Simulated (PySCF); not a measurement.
# CH₇BGaN: core binding energies at several levels of theory

Aim: compute the core binding energies of CH₇BGaN (`B[N](C)[GaH2]`) at several levels, and see how far they spread and what each costs.

Computed with PySCF 2.14.0, with density-fitted response routines of our own, on a single molecule in the gas phase. Atoms count from 0, in the outputs and in this text.

### 1 Starting geometry

11 atoms, charge 0, multiplicity 1; geometry from: GFN2-xTB. The atoms were then displaced at random by about 0.01 Å, so the start is not that level's minimum.

Bonds of the start (Å): B0–N1 1.38, N1–C2 1.47, N1–Ga3 1.92, B0–H4 1.20, B0–H5 1.17, C2–H6 1.11, C2–H7 1.07, C2–H8 1.08, Ga3–H9 1.54, Ga3–H10 1.56.

### 2 Geometry optimisation at PBE0-D3(BJ)/def2-SVP

The job: settings as JSON, then the geometry in Å.

```
{"job": {"xc": "PBE0", "basis": "def2-SVP", "d3": "d3bj", "grid": 1, "shake": 0.01, "kind": "geom"}, "charge": 0, "multiplicity": 1}
B     -0.484500     0.601560     1.389530
N     -0.086650     0.077390     0.173710
C     -1.023640    -0.316820    -0.892780
Ga     1.779120    -0.190410    -0.199540
H     -1.646120     0.789830     1.602600
H      0.337400     0.911170     2.158060
H     -0.422720    -0.712820    -1.740420
H     -1.672420    -1.087210    -0.542850
H     -1.596220     0.542680    -1.209740
H      2.844610     0.176990     0.854780
H      2.009250    -0.818190    -1.609020
```

On the command line:

```sh
$ OMP_NUM_THREADS=1 python probes_run.py task.json out
```

This one command runs all jobs of the session in turn.

Log:

```text
step   0  E = -2046.04655017  max force = 0.036840
step   1  E = -2046.05124285  max force = 0.012385
step   2  E = -2046.05182851  max force = 0.002644
step   3  E = -2046.05188592  max force = 0.001021
step   4  E = -2046.05191067  max force = 0.000718
step   5  E = -2046.05192140  max force = 0.000487
step   6  E = -2046.05192566  max force = 0.000173
optimisation converged
```

Run time: 33 s. Hardware: 1 thread of Arm Neoverse V2, shared host; peak memory 0.44 GiB.

Step by step:

| step | energy from step 0 (eV) | largest force component (eV/Å) |
| --- | --- | --- |
| 0 | 0.0000 | 1.8944 |
| 1 | -0.1277 | 0.6369 |
| 2 | -0.1436 | 0.1360 |
| 3 | -0.1452 | 0.0525 |
| 4 | -0.1459 | 0.0369 |
| 5 | -0.1462 | 0.0250 |
| 6 | -0.1463 | 0.0089 |

Distances of close pairs at the start and the end, largest changes first:

| bond | before (Å) | after (Å) | change (Å) |
| --- | --- | --- | --- |
| N1–Ga3 | 1.921 | 1.865 | -0.057 |
| B0–H5 | 1.167 | 1.212 | +0.045 |
| C2–H7 | 1.066 | 1.102 | +0.036 |
| B0–N1 | 1.382 | 1.405 | +0.022 |
| C2–H8 | 1.080 | 1.102 | +0.021 |
| B0–H4 | 1.196 | 1.215 | +0.019 |
| N1–C2 | 1.473 | 1.458 | -0.016 |
| Ga3–H9 | 1.543 | 1.558 | +0.014 |

The final coordinates are the input of the step that follows.

| at the end point | value |
| --- | --- |
| rotational constants (GHz, main isotopes) | 9.089, 3.124, 2.359 |
| dipole moment (D) | 1.66 |

### 3 Core-electron binding energies: SCAN, X2C

The job: settings as JSON, then the geometry in Å.

```
{"job": {"kind": "xps"}, "charge": 0, "multiplicity": 1}
B     -0.431316     0.661490     1.325096
N     -0.040504     0.062304     0.116387
C     -1.029093    -0.278086    -0.899182
Ga     1.767801    -0.302269    -0.156350
H     -1.602517     0.907406     1.532486
H      0.411939     0.929179     2.153739
H     -0.550972    -0.674738    -1.808161
H     -1.733192    -1.043515    -0.534605
H     -1.621192     0.603545    -1.191848
H      2.766596     0.104951     0.967228
H      2.098242    -0.995094    -1.523942
```

With the program's defaults for keys left out, this is: delta-SCF UKS SCAN, pcX-2 on the ionised atom, pcseg-1 elsewhere, spin-free X2C.

Log:

```text
ground state, core basis on atom 0 (B), 135 functions
  cycle   1  E = -2061.55547830  |g| = 4.35e-01
  cycle   2  E = -2061.40383406  |g| = 8.56e-01
  cycle   3  E = -2061.60256813  |g| = 1.58e-01
  cycle   4  E = -2061.60848863  |g| = 4.49e-02
  cycle   5  E = -2061.60905414  |g| = 9.99e-03
  cycle   6  E = -2061.60908644  |g| = 2.85e-03
  cycle   7  E = -2061.60908814  |g| = 1.39e-03
  cycle   8  E = -2061.60908944  |g| = 2.50e-04
  E(ground) = -2061.87316971 Eh
hole in B 1s of atom 0
  cycle   1  E = -2054.01844456  |g| = 1.16e+00
  cycle   2  E = -2052.03985896  |g| = 1.82e+00
  cycle   3  E = -2054.17493276  |g| = 6.13e-01
  cycle   4  E = -2054.37888256  |g| = 3.44e-01
  cycle   5  E = -2054.39641633  |g| = 2.82e-01
  cycle   6  E = -2054.43680369  |g| = 3.46e-02
  cycle   7  E = -2054.43791543  |g| = 1.56e-02
  cycle   8  E = -2054.43841378  |g| = 1.20e-02
  cycle   9  E = -2054.43876723  |g| = 9.30e-03
  cycle  10  E = -2054.43903417  |g| = 6.45e-03
  cycle  11  E = -2054.43917776  |g| = 3.56e-03
  cycle  12  E = -2054.43921340  |g| = 1.21e-03
  cycle  13  E = -2054.43921621  |g| = 4.16e-04
  E(ion) = -2054.70299190 Eh   <S^2> = 0.9386   hole on atom = 1.000   binding energy = 195.110 eV
ground state, core basis on atom 1 (N), 135 functions
  cycle   1  E = -2061.63011417  |g| = 7.25e-02
  cycle   2  E = -2061.63003103  |g| = 2.38e-02
  cycle   3  E = -2061.62975632  |g| = 4.23e-02
  cycle   4  E = -2061.63016963  |g| = 4.40e-03
  cycle   5  E = -2061.63017238  |g| = 4.48e-04
  E(ground) = -2061.89039093 Eh
hole in N 1s of atom 1
  cycle   1  E = -2046.04120323  |g| = 1.88e+00
  cycle   2  E = -2045.17315729  |g| = 2.23e+00
  cycle   3  E = -2046.71183068  |g| = 4.18e-01
  cycle   4  E = -2046.76947297  |g| = 1.07e-01
  cycle   5  E = -2046.77394245  |g| = 1.90e-02
  cycle   6  E = -2046.77411212  |g| = 7.49e-03
  cycle   7  E = -2046.77413885  |g| = 2.09e-03
  cycle   8  E = -2046.77414224  |g| = 1.07e-03
  cycle   9  E = -2046.77414260  |g| = 1.84e-04
  E(ion) = -2047.03287038 Eh   <S^2> = 0.7685   hole on atom = 1.000   binding energy = 404.294 eV
ground state, core basis on atom 2 (C), 135 functions
  cycle   1  E = -2061.61543185  |g| = 5.91e-02
  cycle   2  E = -2061.61509316  |g| = 4.28e-02
  cycle   3  E = -2061.61508214  |g| = 4.32e-02
  cycle   4  E = -2061.61553907  |g| = 2.17e-03
  cycle   5  E = -2061.61553992  |g| = 5.35e-04
  cycle   6  E = -2061.61553973  |g| = 8.32e-05
  E(ground) = -2061.87803281 Eh
hole in C 1s of atom 2
  cycle   1  E = -2050.34269822  |g| = 1.50e+00
  cycle   2  E = -2049.39721425  |g| = 1.97e+00
  cycle   3  E = -2050.82706504  |g| = 4.00e-01
  cycle   4  E = -2050.86402922  |g| = 2.89e-01
  cycle   5  E = -2050.90003530  |g| = 7.35e-02
  cycle   6  E = -2050.90215030  |g| = 1.84e-02
  cycle   7  E = -2050.90236235  |g| = 5.83e-03
  cycle   8  E = -2050.90239344  |g| = 2.28e-03
  cycle   9  E = -2050.90239841  |g| = 1.17e-03
  cycle  10  E = -2050.90239923  |g| = 3.03e-04
  E(ion) = -2051.16380748 Eh   <S^2> = 0.7715   hole on atom = 1.000   binding energy = 291.549 eV
```

It took 20 s on 1 thread of Arm Neoverse V2, shared host; peak memory 0.45 GiB.

Binding energies by hole, beside the orbital energy of the ground state; the difference holds orbital relaxation and, for a density functional, its self-interaction error:

| hole | stands for | environment | ΔSCF (eV) | −ε (eV) | ⟨S²⟩ |
| --- | --- | --- | --- | --- | --- |
| B1s on B0 | B0 | boron bonded to N, 2 H | 195.11 (doubtful) | 179.6 | 0.939 |
| N1s on N1 | N1 | nitrogen bonded to C, B, Ga | 404.29 | 386.0 | 0.769 |
| C1s on C2 | C2 | methyl carbon bonded to N | 291.55 | 274.4 | 0.772 |

Doubtful: the ion did not converge, its hole moved, or its ⟨S²⟩ is well above 0.75.

### 4 X-ray photoelectron lines: B3LYP, X2C

Same as in step 3 but for these lines:

```diff
@@ -1,2 +1,2 @@
-{"job": {"kind": "xps"}, "charge": 0, "multiplicity": 1}
+{"job": {"kind": "xps", "xc": "B3LYP"}, "charge": 0, "multiplicity": 1}
 B     -0.431316     0.661490     1.325096
```

Method: delta-SCF UKS B3LYP, pcX-2 on the ionised atom, pcseg-1 elsewhere, spin-free X2C.

Log:

```text
ground state, core basis on atom 0 (B), 135 functions
  cycle   1  E = -2061.77638027  |g| = 3.80e-01
  cycle   2  E = -2061.70942233  |g| = 6.47e-01
  cycle   3  E = -2061.81427978  |g| = 1.09e-01
  cycle   4  E = -2061.81691758  |g| = 2.78e-02
  cycle   5  E = -2061.81712627  |g| = 4.48e-03
  cycle   6  E = -2061.81713266  |g| = 8.46e-04
  cycle   7  E = -2061.81713288  |g| = 2.78e-04
  E(ground) = -2061.82065305 Eh
hole in B 1s of atom 0
  cycle   1  E = -2054.21186004  |g| = 1.16e+00
  cycle   2  E = -2052.36189513  |g| = 1.76e+00
  cycle   3  E = -2054.41854109  |g| = 5.60e-01
  cycle   4  E = -2054.59158363  |g| = 2.96e-01
  cycle   5  E = -2054.61360061  |g| = 2.14e-01
  cycle   6  E = -2054.63427237  |g| = 2.19e-02
  cycle   7  E = -2054.63465211  |g| = 8.41e-03
  cycle   8  E = -2054.63475573  |g| = 4.37e-03
  cycle   9  E = -2054.63481303  |g| = 2.85e-03
  cycle  10  E = -2054.63486481  |g| = 1.28e-03
  cycle  11  E = -2054.63487063  |g| = 2.70e-04
  E(ion) = -2054.63839831 Eh   <S^2> = 0.7950   hole on atom = 1.000   binding energy = 195.439 eV
ground state, core basis on atom 1 (N), 135 functions
  cycle   1  E = -2061.83378648  |g| = 5.68e-02
  cycle   2  E = -2061.83340107  |g| = 5.00e-02
  cycle   3  E = -2061.83372150  |g| = 3.27e-02
  cycle   4  E = -2061.83394435  |g| = 2.58e-03
  cycle   5  E = -2061.83394634  |g| = 3.62e-04
  E(ground) = -2061.83711153 Eh
hole in N 1s of atom 1
  cycle   1  E = -2046.25652072  |g| = 1.89e+00
  cycle   2  E = -2045.53240186  |g| = 2.18e+00
  cycle   3  E = -2046.94567385  |g| = 3.21e-01
  cycle   4  E = -2046.97972842  |g| = 7.50e-02
  cycle   5  E = -2046.98177499  |g| = 1.33e-02
  cycle   6  E = -2046.98186806  |g| = 3.69e-03
  cycle   7  E = -2046.98187605  |g| = 1.39e-03
  cycle   8  E = -2046.98187743  |g| = 4.09e-04
  E(ion) = -2046.98493301 Eh   <S^2> = 0.7604   hole on atom = 1.000   binding energy = 404.148 eV
ground state, core basis on atom 2 (C), 135 functions
  cycle   1  E = -2061.82132661  |g| = 5.60e-02
  cycle   2  E = -2061.82059888  |g| = 7.02e-02
  cycle   3  E = -2061.82155352  |g| = 1.99e-02
  cycle   4  E = -2061.82163481  |g| = 6.36e-03
  cycle   5  E = -2061.82164556  |g| = 3.77e-04
  E(ground) = -2061.82517174 Eh
hole in C 1s of atom 2
  cycle   1  E = -2050.55206961  |g| = 1.51e+00
  cycle   2  E = -2049.90189666  |g| = 1.82e+00
  cycle   3  E = -2051.06573793  |g| = 2.96e-01
  cycle   4  E = -2051.09532512  |g| = 1.42e-01
  cycle   5  E = -2051.10344555  |g| = 4.83e-02
  cycle   6  E = -2051.10441332  |g| = 8.46e-03
  cycle   7  E = -2051.10445848  |g| = 1.87e-03
  cycle   8  E = -2051.10446340  |g| = 7.37e-04
  cycle   9  E = -2051.10446297  |g| = 2.61e-04
  E(ion) = -2051.10793607 Eh   <S^2> = 0.7606   hole on atom = 1.000   binding energy = 291.631 eV
```

Run time: 22 s. Hardware: 1 thread of Arm Neoverse V2, shared host; peak memory 0.54 GiB.

Binding energies by hole, beside the orbital energy of the ground state; the difference holds orbital relaxation and, for a density functional, its self-interaction error:

| hole | stands for | environment | ΔSCF (eV) | −ε (eV) | ⟨S²⟩ |
| --- | --- | --- | --- | --- | --- |
| B1s on B0 | B0 | boron bonded to N, 2 H | 195.44 | 183.2 | 0.795 |
| N1s on N1 | N1 | nitrogen bonded to C, B, Ga | 404.15 | 389.7 | 0.760 |
| C1s on C2 | C2 | methyl carbon bonded to N | 291.63 | 277.7 | 0.761 |

### 5 X-ray photoelectron lines: PBE0, X2C

Same as in step 4 but for these lines:

```diff
@@ -1,2 +1,2 @@
-{"job": {"kind": "xps", "xc": "B3LYP"}, "charge": 0, "multiplicity": 1}
+{"job": {"kind": "xps", "xc": "PBE0"}, "charge": 0, "multiplicity": 1}
 B     -0.431316     0.661490     1.325096
```

With the program's defaults for keys left out, this is: delta-SCF UKS PBE0, pcX-2 on the ionised atom, pcseg-1 elsewhere, spin-free X2C.

Log:

```text
ground state, core basis on atom 0 (B), 135 functions
  cycle   1  E = -2061.30524278  |g| = 3.27e-01
  cycle   2  E = -2061.27834372  |g| = 4.76e-01
  cycle   3  E = -2061.33437027  |g| = 8.96e-02
  cycle   4  E = -2061.33612447  |g| = 2.23e-02
  cycle   5  E = -2061.33625801  |g| = 3.15e-03
  cycle   6  E = -2061.33626328  |g| = 4.85e-04
  E(ground) = -2061.33967513 Eh
hole in B 1s of atom 0
  cycle   1  E = -2053.75729484  |g| = 1.17e+00
  cycle   2  E = -2052.03942529  |g| = 1.67e+00
  cycle   3  E = -2053.96910384  |g| = 5.47e-01
  cycle   4  E = -2054.14515737  |g| = 2.53e-01
  cycle   5  E = -2054.16177246  |g| = 1.96e-01
  cycle   6  E = -2054.17905912  |g| = 2.06e-02
  cycle   7  E = -2054.17945663  |g| = 1.02e-02
  cycle   8  E = -2054.17966367  |g| = 5.91e-03
  cycle   9  E = -2054.17982912  |g| = 3.98e-03
  cycle  10  E = -2054.17994815  |g| = 1.55e-03
  cycle  11  E = -2054.17995568  |g| = 2.75e-04
  E(ion) = -2054.18335758 Eh   <S^2> = 0.8365   hole on atom = 1.000   binding energy = 194.733 eV
ground state, core basis on atom 1 (N), 135 functions
  cycle   1  E = -2061.35413176  |g| = 7.48e-02
  cycle   2  E = -2061.35388554  |g| = 4.18e-02
  cycle   3  E = -2061.35386917  |g| = 4.32e-02
  cycle   4  E = -2061.35426423  |g| = 1.51e-03
  cycle   5  E = -2061.35426510  |g| = 2.51e-04
  E(ground) = -2061.35731568 Eh
hole in N 1s of atom 1
  cycle   1  E = -2045.79002704  |g| = 1.88e+00
  cycle   2  E = -2045.21323162  |g| = 2.06e+00
  cycle   3  E = -2046.48390614  |g| = 3.05e-01
  cycle   4  E = -2046.51541668  |g| = 6.67e-02
  cycle   5  E = -2046.51704083  |g| = 1.13e-02
  cycle   6  E = -2046.51711013  |g| = 3.43e-03
  cycle   7  E = -2046.51711814  |g| = 1.38e-03
  cycle   8  E = -2046.51712010  |g| = 4.57e-04
  E(ion) = -2046.52007287 Eh   <S^2> = 0.7630   hole on atom = 1.000   binding energy = 403.742 eV
ground state, core basis on atom 2 (C), 135 functions
  cycle   1  E = -2061.34075462  |g| = 6.96e-02
  cycle   2  E = -2061.34009797  |g| = 6.84e-02
  cycle   3  E = -2061.34091672  |g| = 2.85e-02
  cycle   4  E = -2061.34109242  |g| = 4.96e-03
  cycle   5  E = -2061.34110045  |g| = 3.11e-04
  E(ground) = -2061.34451896 Eh
hole in C 1s of atom 2
  cycle   1  E = -2050.09436811  |g| = 1.51e+00
  cycle   2  E = -2049.62198942  |g| = 1.68e+00
  cycle   3  E = -2050.61191011  |g| = 2.77e-01
  cycle   4  E = -2050.64072581  |g| = 1.02e-01
  cycle   5  E = -2050.64483035  |g| = 4.06e-02
  cycle   6  E = -2050.64552271  |g| = 7.21e-03
  cycle   7  E = -2050.64555474  |g| = 1.92e-03
  cycle   8  E = -2050.64555961  |g| = 7.77e-04
  cycle   9  E = -2050.64556193  |g| = 2.43e-04
  E(ion) = -2050.64894457 Eh   <S^2> = 0.7640   hole on atom = 1.000   binding energy = 291.041 eV
```

Wall time 22 s (1 thread of Arm Neoverse V2, shared host); peak memory 0.54 GiB.

The holes in one table. −ε is the ground-state orbital energy:

| hole | stands for | environment | ΔSCF (eV) | −ε (eV) | ⟨S²⟩ |
| --- | --- | --- | --- | --- | --- |
| B1s on B0 | B0 | boron bonded to N, 2 H | 194.73 | 184.1 | 0.836 |
| N1s on N1 | N1 | nitrogen bonded to C, B, Ga | 403.74 | 391.6 | 0.763 |
| C1s on C2 | C2 | methyl carbon bonded to N | 291.04 | 279.1 | 0.764 |

### 6 Core-electron binding energies: PBE, X2C

Same as in step 5 but for these lines:

```diff
@@ -1,2 +1,2 @@
-{"job": {"kind": "xps", "xc": "PBE0"}, "charge": 0, "multiplicity": 1}
+{"job": {"kind": "xps", "xc": "PBE"}, "charge": 0, "multiplicity": 1}
 B     -0.431316     0.661490     1.325096
```

With the program's defaults for keys left out, this is: delta-SCF UKS PBE, pcX-2 on the ionised atom, pcseg-1 elsewhere, spin-free X2C.

Log:

```text
ground state, core basis on atom 0 (B), 135 functions
  cycle   1  E = -2061.22498415  |g| = 4.57e-01
  cycle   2  E = -2060.97383151  |g| = 1.05e+00
  cycle   3  E = -2061.27550943  |g| = 2.17e-01
  cycle   4  E = -2061.28603996  |g| = 6.66e-02
  cycle   5  E = -2061.28720361  |g| = 1.39e-02
  cycle   6  E = -2061.28726644  |g| = 3.24e-03
  cycle   7  E = -2061.28726829  |g| = 1.13e-03
  cycle   8  E = -2061.28726817  |g| = 2.31e-04
  E(ground) = -2061.29181345 Eh
hole in B 1s of atom 0
  cycle   1  E = -2053.71811679  |g| = 1.17e+00
  cycle   2  E = -2051.49554564  |g| = 1.97e+00
  cycle   3  E = -2053.85732598  |g| = 6.57e-01
  cycle   4  E = -2054.05489157  |g| = 4.46e-01
  cycle   5  E = -2054.08998041  |g| = 3.31e-01
  cycle   6  E = -2054.14455026  |g| = 4.55e-02
  cycle   7  E = -2054.14594672  |g| = 1.12e-02
  cycle   8  E = -2054.14603998  |g| = 5.76e-03
  cycle   9  E = -2054.14606826  |g| = 2.68e-03
  cycle  10  E = -2054.14608111  |g| = 1.16e-03
  cycle  11  E = -2054.14608622  |g| = 2.66e-04
  E(ion) = -2054.15062162 Eh   <S^2> = 0.8022   hole on atom = 1.000   binding energy = 194.322 eV
ground state, core basis on atom 1 (N), 135 functions
  cycle   1  E = -2061.30421281  |g| = 9.46e-02
  cycle   2  E = -2061.30293983  |g| = 8.23e-02
  cycle   3  E = -2061.30289469  |g| = 8.46e-02
  cycle   4  E = -2061.30445616  |g| = 6.34e-03
  cycle   5  E = -2061.30447187  |g| = 9.84e-04
  cycle   6  E = -2061.30447249  |g| = 2.31e-04
  E(ground) = -2061.30857535 Eh
hole in N 1s of atom 1
  cycle   1  E = -2045.74757569  |g| = 1.90e+00
  cycle   2  E = -2044.49014250  |g| = 2.49e+00
  cycle   3  E = -2046.40356140  |g| = 4.35e-01
  cycle   4  E = -2046.46561258  |g| = 1.49e-01
  cycle   5  E = -2046.47470893  |g| = 2.06e-02
  cycle   6  E = -2046.47492466  |g| = 5.24e-03
  cycle   7  E = -2046.47493770  |g| = 1.30e-03
  cycle   8  E = -2046.47493819  |g| = 4.05e-04
  E(ion) = -2046.47891452 Eh   <S^2> = 0.7607   hole on atom = 1.000   binding energy = 403.536 eV
ground state, core basis on atom 2 (C), 135 functions
  cycle   1  E = -2061.29161406  |g| = 8.50e-02
  cycle   2  E = -2061.28939772  |g| = 1.11e-01
  cycle   3  E = -2061.29141236  |g| = 5.37e-02
  cycle   4  E = -2061.29202713  |g| = 1.42e-02
  cycle   5  E = -2061.29207770  |g| = 9.21e-04
  cycle   6  E = -2061.29207821  |g| = 2.03e-04
  E(ground) = -2061.29662646 Eh
hole in C 1s of atom 2
  cycle   1  E = -2050.05659959  |g| = 1.52e+00
  cycle   2  E = -2048.53786187  |g| = 2.30e+00
  cycle   3  E = -2050.47569840  |g| = 5.16e-01
  cycle   4  E = -2050.50385846  |g| = 4.91e-01
  cycle   5  E = -2050.60574690  |g| = 8.98e-02
  cycle   6  E = -2050.60919898  |g| = 2.86e-02
  cycle   7  E = -2050.60972386  |g| = 4.50e-03
  cycle   8  E = -2050.60973822  |g| = 9.76e-04
  cycle   9  E = -2050.60973753  |g| = 3.04e-04
  E(ion) = -2050.61423015 Eh   <S^2> = 0.7613   hole on atom = 1.000   binding energy = 290.683 eV
```

It took 12 s on 1 thread of Arm Neoverse V2, shared host; peak memory 0.54 GiB.

Binding energies by hole, beside the orbital energy of the ground state; the difference holds orbital relaxation and, for a density functional, its self-interaction error:

| hole | stands for | environment | ΔSCF (eV) | −ε (eV) | ⟨S²⟩ |
| --- | --- | --- | --- | --- | --- |
| B1s on B0 | B0 | boron bonded to N, 2 H | 194.32 | 176.6 | 0.802 |
| N1s on N1 | N1 | nitrogen bonded to C, B, Ga | 403.54 | 380.9 | 0.761 |
| C1s on C2 | C2 | methyl carbon bonded to N | 290.68 | 269.9 | 0.761 |

(Continued in part 2 of 2.)
